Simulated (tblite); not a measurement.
# Mg2H2Cl2O2 ((ClMg-mu-OH)2): GFN2-xTB

Aim: the electronic atomisation energy of Mg2H2Cl2O2 ((ClMg-mu-OH)2) at GFN2-xTB, from 5 runs. 

Program for the calculation: tblite 0.8.0.

13 further runs of the same task are left out: 13 set aside as unsound or not needed.

## 1. The molecule

Mg2H2Cl2O2: 8 atoms, total charge 0, spin state singlet. Geometry: optimised at GFN2-xTB.

Bond lengths: Mg1–Cl2 2.117 Å, Mg1–O3 1.881 Å, O3–Mg4 1.882 Å, Mg4–Cl5 2.117 Å, Mg1–O6 1.881 Å, Mg4–O6 1.881 Å, O3–H7 0.958 Å, O6–H8 0.958 Å. Some angles: Cl2–Mg1–O3 137.4°, Cl2–Mg1–O6 137.3°, O3–Mg1–O6 85.4°, Mg1–O3–Mg4 94.6°, O3–Mg4–Cl5 137.4°, O3–Mg4–O6 85.4°, Cl5–Mg4–O6 137.3°, Mg1–O6–Mg4 94.6°, Mg1–O3–H7 132.7°, Mg4–O3–H7 132.7°.

## 2. The harmonic vibrations at GFN2-xTB

start.xyz reads:

```xyz
8

Mg     1.254334    -0.451267     0.368424
Cl     3.178952    -1.139100     0.921183
O      0.215442     1.098235     0.612857
Mg    -1.255596     0.450634    -0.365279
Cl    -3.172812     1.143457    -0.936796
O     -0.217749    -1.099803    -0.607235
H      0.378108     1.923172     1.071405
H     -0.380680    -1.925328    -1.064569
```

job.py reads:

```python
"""GFN2-xTB harmonic vibrations"""
import json
import numpy as np
from tblite.interface import Calculator
from tblite.interface import symbols_to_numbers
from ase.data import atomic_masses

symbols = list(map(str, np.loadtxt("start.xyz", skiprows=2, usecols=0, dtype=str, ndmin=1)))
numbers = np.array(symbols_to_numbers(symbols))
positions = np.loadtxt("start.xyz", skiprows=2, usecols=(1, 2, 3), ndmin=2) / 0.5291772

xtb = Calculator("GFN2-xTB", numbers, positions, charge=0, uhf=0)
xtb.set("verbosity", 0)
xtb.set("accuracy", 0.01)
sp = xtb.singlepoint()
h = 0.005  # bohr
n = positions.size
H, D = np.zeros((n, n)), np.zeros((n, 3))
for a in range(n):
    g, d = [], []
    for sign in (1, -1):
        x = positions.ravel().copy()
        x[a] += sign * h
        xtb.update(x.reshape(-1, 3))
        y = xtb.singlepoint()
        g.append(y.get('gradient').ravel())
        d.append(y.get('dipole'))
    H[a], D[a] = (g[0] - g[1]) / (2 * h), (d[0] - d[1]) / (2 * h)
mass = np.repeat(atomic_masses[numbers], 3)
H = (H + H.T) / 2 / np.sqrt(np.outer(mass, mass))
# project out translations and rotations
com = positions - atomic_masses[numbers] @ positions / atomic_masses[numbers].sum()
T = [np.tile(v, len(numbers)) for v in np.eye(3)] + [np.cross(com, v).ravel() for v in np.eye(3)]
U, sv, _ = np.linalg.svd((np.array(T) * np.sqrt(mass)).T)
Q = U[:, (sv > 1e-3 * sv.max()).sum():]
w, V = np.linalg.eigh(Q.T @ H @ Q)
freq = np.sign(w) * np.sqrt(np.abs(w)) * 5140.487
inten = (((Q @ V).T / np.sqrt(mass)) @ D) ** 2
inten = inten.sum(axis=1) * 974.88
print(f"E = {sp.get('energy'):.8f} Eh, max gradient {np.abs(sp.get('gradient')).max():.2e} Eh/bohr")
print("mode   frequency/cm^-1   IR/(km/mol)")
for i, (v, s) in enumerate(zip(freq, inten), 1):
    print(f"{i:4d} {v:14.2f} {s:14.3f}")
zpe = freq[freq > 0].sum() / 2 / 219474.63
print(f"imaginary modes: {(freq < -10).sum()}, zero-point energy {zpe:.6f} Eh = {zpe * 2625.4996:.4f} kJ/mol")
out = {k: np.asarray(sp.get(k)).tolist() for k in ("energy", "gradient", "charges", "dipole", "orbital-energies", "orbital-occupations")}
out.update(symbols=symbols, positions=(positions * 0.529177210903).tolist(), frequencies=freq.tolist(), intensities=inten.tolist(), zpe=zpe)
json.dump(out, open("results.json", "w"))
```

The run is started by

```bash
python job.py
```

Log:

```text
E = -19.58630981 Eh, max gradient 2.74e-05 Eh/bohr
mode   frequency/cm^-1   IR/(km/mol)
   1          23.24         10.258
   2          44.53         11.713
   3          58.73          0.001
   4          79.81          0.000
   5         144.80         24.198
   6         177.32          0.002
   7         310.08         12.096
   8         339.46          0.000
   9         347.31          0.064
  10         369.29          0.042
  11         371.65        303.063
  12         417.76         83.063
  13         506.25        222.911
  14         549.17          0.002
  15         698.06          0.005
  16         737.85        204.846
  17        3586.55          0.015
  18        3594.38         27.342
imaginary modes: 0, zero-point energy 0.028150 Eh = 73.9067 kJ/mol
```

Wall time 1.9 s (1 thread of Intel Xeon at 2.50GHz (Skylake/Cascade Lake), shared host).

## 3. The Cl atom: a single-point energy at GFN2-xTB

job.py reads:

```python
# GFN2-xTB single point
import json
import numpy as np
from tblite.interface import Calculator

symbols = ["Cl"]
numbers = np.array([17])
positions = np.array([  # bohr
    [0.000000, 0.000000, 0.000000],
])

calc = Calculator("GFN2-xTB", numbers, positions, charge=0, uhf=1)
calc.set("accuracy", 0.1)
calc.add("spin-polarization", 1.0)
wfn = calc.singlepoint()

print(f"total energy: {wfn.get('energy'):.8f} Eh")
eps = np.atleast_2d(wfn.get("orbital-energies")) * 27.211386
occ = np.atleast_2d(wfn.get("orbital-occupations"))
filled = occ.sum(axis=0) if eps.shape[0] == 1 else occ[0]
homo = np.nonzero(filled > 0.5)[0].max()
print("  MO   occupation   energy/eV")
for i in range(max(0, homo - 4), min(eps.shape[1], homo + 5)):
    print(f"{i + 1:4d} {filled[i]:10.4f} {eps[0, i]:12.4f}")
mu = wfn.get("dipole") * 2.541746
print(f"Dipole moment: {np.linalg.norm(mu):.4f} D, components " + " ".join(f"{c:.4f}" for c in mu))
q = wfn.get("charges")
print("Charges:", " ".join(f"{s}{i + 1}={c:+.4f}" for i, (s, c) in enumerate(zip(symbols, q))))
out = {k: np.asarray(wfn.get(k)).tolist() for k in ("energy", "gradient", "charges", "dipole", "orbital-energies", "orbital-occupations")}
out.update(symbols=symbols, positions=(positions * 0.529177210903).tolist())
json.dump(out, open("results.json", "w"))
```

Run the same way, it converges to -4.49055 Eh (log not shown).

## 4. The H atom: the energy at GFN2-xTB

geom.xyz reads:

```xyz
1

H      0.000000     0.000000     0.000000
```

calc.py reads:

```python
import json
import numpy as np
from ase.io import read
from tblite.ase import TBLite
from ase.units import Hartree
from ase.units import Debye

mol = read("geom.xyz")
start = mol.get_positions()

mol.calc = TBLite(
    method="GFN2-xTB",
    charge=0,
    multiplicity=2,
    accuracy=0.1,
    spin_polarization=1.0,
    verbosity=0,
)
print(f"Energy: {mol.get_potential_energy() / Hartree:.6f} Eh")
print(f"Dipole: {np.linalg.norm(mol.get_dipole_moment()) / Debye:.4f} D")
print("Charges:", np.round(mol.get_charges(), 4))
json.dump(dict(energy=mol.get_potential_energy(), forces=mol.get_forces().tolist(), dipole=mol.get_dipole_moment().tolist(), charges=mol.get_charges().tolist(),
               symbols=mol.get_chemical_symbols(), start=start.tolist(), final=mol.positions.tolist()), open("results.json", "w"))
```

Run the same way, it converges to -0.42930 Eh (log not shown).

## 5. The Mg atom: the energy at GFN2-xTB

calc.py reads:

```python
import json
import numpy as np
from tblite.interface import Calculator
from tblite.interface import symbols_to_numbers

geometry = """
Mg     0.000000     0.000000     0.000000
"""
lines = [l.split() for l in geometry.strip().splitlines()]
symbols = [l[0] for l in lines]
numbers = np.array(symbols_to_numbers(symbols))
positions = np.array([l[1:4] for l in lines], float) / 0.529177210903

xtb = Calculator("GFN2-xTB", numbers, positions, charge=0, uhf=0)
xtb.set("accuracy", 0.1)
xtb.add("spin-polarization", 1.0)
wfn = xtb.singlepoint()

print(f"Energy: {wfn.get('energy'):.8f} Eh")
eps = np.atleast_2d(wfn.get("orbital-energies")) * 27.211386
occ = np.atleast_2d(wfn.get("orbital-occupations"))
filled = occ.sum(axis=0) if eps.shape[0] == 1 else occ[0]
homo = np.nonzero(filled > 0.5)[0].max()
print("  MO   occupation   energy/eV")
for i in range(max(0, homo - 4), min(eps.shape[1], homo + 5)):
    print(f"{i + 1:4d} {filled[i]:10.4f} {eps[0, i]:12.4f}")
mu = wfn.get("dipole") * 2.541746
print(f"Dipole moment: {np.linalg.norm(mu):.4f} D, components " + " ".join(f"{c:.4f}" for c in mu))
q = wfn.get("charges")
print("Charges:", " ".join(f"{s}{i + 1}={c:+.4f}" for i, (s, c) in enumerate(zip(symbols, q))))
out = {k: np.asarray(wfn.get(k)).tolist() for k in ("energy", "gradient", "charges", "dipole", "orbital-energies", "orbital-occupations")}
out.update(symbols=symbols, positions=(positions * 0.529177210903).tolist())
json.dump(out, open("results.json", "w"))
```

The run is started by

```bash
python calc.py
```

Log:

```text
------------------------------------------------------------
  cycle        total energy    energy error   density error
------------------------------------------------------------
      1    -0.4659746637924  -4.6597466E-01   9.0649330E-17
      2    -0.4659746637924   0.0000000E+00   5.4389598E-17
------------------------------------------------------------

 total:                                   0.001 sec
Energy: -0.46597466 Eh
  MO   occupation   energy/eV
   1     1.0000      -6.3399
   2     0.0000      -1.4582
   3     0.0000      -1.4582
   4     0.0000      -1.4582
   5     0.0000      -1.4582
Dipole moment: 0.0000 D, components 0.0000 0.0000 0.0000
Charges: Mg1=-0.0000
```

Wall time 0.37 s (1 thread of Intel Xeon at 2.50GHz (Skylake/Cascade Lake), shared host).

## 6. The O atom: the energy at GFN2-xTB

job.py reads:

```python
import json
import numpy as np
from tblite.interface import Calculator

symbols = ["O"]
numbers = np.array([8])
positions = np.array([  # bohr
    [0.000000, 0.000000, 0.000000],
])

xtb = Calculator("GFN2-xTB", numbers, positions, charge=0, uhf=2)
xtb.set("accuracy", 0.1)
xtb.add("spin-polarization", 1.0)
sp = xtb.singlepoint()

print(f"total energy: {sp.get('energy') * 27.211386:.8f} eV")
eps = np.atleast_2d(sp.get("orbital-energies")) * 27.211386
occ = np.atleast_2d(sp.get("orbital-occupations"))
filled = occ.sum(axis=0) if eps.shape[0] == 1 else occ[0]
homo = np.nonzero(filled > 0.5)[0].max()
print("  MO   occupation   energy/eV")
for i in range(max(0, homo - 4), min(eps.shape[1], homo + 5)):
    print(f"{i + 1:4d} {filled[i]:10.4f} {eps[0, i]:12.4f}")
mu = sp.get("dipole") * 2.541746
print(f"Dipole moment: {np.linalg.norm(mu):.4f} D, components " + " ".join(f"{c:.4f}" for c in mu))
q = sp.get("charges")
print("Charges:", " ".join(f"{s}{i + 1}={c:+.4f}" for i, (s, c) in enumerate(zip(symbols, q))))
out = {k: np.asarray(sp.get(k)).tolist() for k in ("energy", "gradient", "charges", "dipole", "orbital-energies", "orbital-occupations")}
out.update(symbols=symbols, positions=(positions * 0.529177210903).tolist())
json.dump(out, open("results.json", "w"))
```

The run is started by

```bash
python job.py
```

Log:

```text
------------------------------------------------------------
  cycle        total energy    energy error   density error
------------------------------------------------------------
      1     -3.823306950368  -3.8233070E+00   4.2640143E-01
      2     -3.823306950368   0.0000000E+00   2.5584086E-01
      3     -3.823306950368   0.0000000E+00   1.5348917E-05
      4     -3.823306950368   0.0000000E+00   4.7766129E-14
------------------------------------------------------------

 total:                                   0.001 sec
total energy: -104.03748122 eV
  MO   occupation   energy/eV
   1     1.0000     -21.8375
   2     1.0000     -17.0188
   3     1.0000     -17.0188
   4     1.0000     -17.0188
Dipole moment: 0.0000 D, components 0.0000 0.0000 0.0000
Charges: O1=+0.0000
```

Wall time 0.35 s (1 thread of Intel Xeon at 2.50GHz (Skylake/Cascade Lake), shared host).

## 7. Summary of results

Level: GFN2-xTB.

```
                                      quantity         value
                        molecule: total energy  -19.58631 Eh
                       molecule: dipole moment        0.03 D
                         molecule: HOMO energy     -11.63 eV
                         molecule: LUMO energy      -9.33 eV
                       molecule: HOMO–LUMO gap       2.30 eV
            molecule: largest force on an atom    0.002 eV/Å
          molecule: lowest harmonic wavenumber       23 cm⁻¹
         molecule: highest harmonic wavenumber     3594 cm⁻¹
                   molecule: zero-point energy   73.9 kJ/mol
                         Cl atom: total energy   -4.49055 Eh
                        Cl atom: dipole moment        0.00 D
Cl atom: HOMO energy (as the program lists it)     -13.11 eV
Cl atom: LUMO energy (as the program lists it)      -0.58 eV
             Cl atom: largest force on an atom    0.000 eV/Å
                          H atom: total energy   -0.42930 Eh
                         H atom: dipole moment        0.00 D
              H atom: largest force on an atom    0.000 eV/Å
                         Mg atom: total energy   -0.46597 Eh
                        Mg atom: dipole moment        0.00 D
                          Mg atom: HOMO energy      -6.34 eV
                          Mg atom: LUMO energy      -1.46 eV
                        Mg atom: HOMO–LUMO gap       4.88 eV
             Mg atom: largest force on an atom    0.000 eV/Å
                          O atom: total energy   -3.82331 Eh
                         O atom: dipole moment        0.00 D
 O atom: HOMO energy (as the program lists it)     -17.02 eV
                 electronic atomisation energy     31.784 eV
```

**Reading.** Taking the molecule apart into free atoms costs 31.78 eV (3067 kJ/mol), before zero-point energy and without spin-orbit coupling. Tight-binding and semi-empirical models aren't fitted to free atoms, so this value can be far from the true one. Mulliken charges (molecule) run from -0.53 on O3 to +0.47 on Mg4.
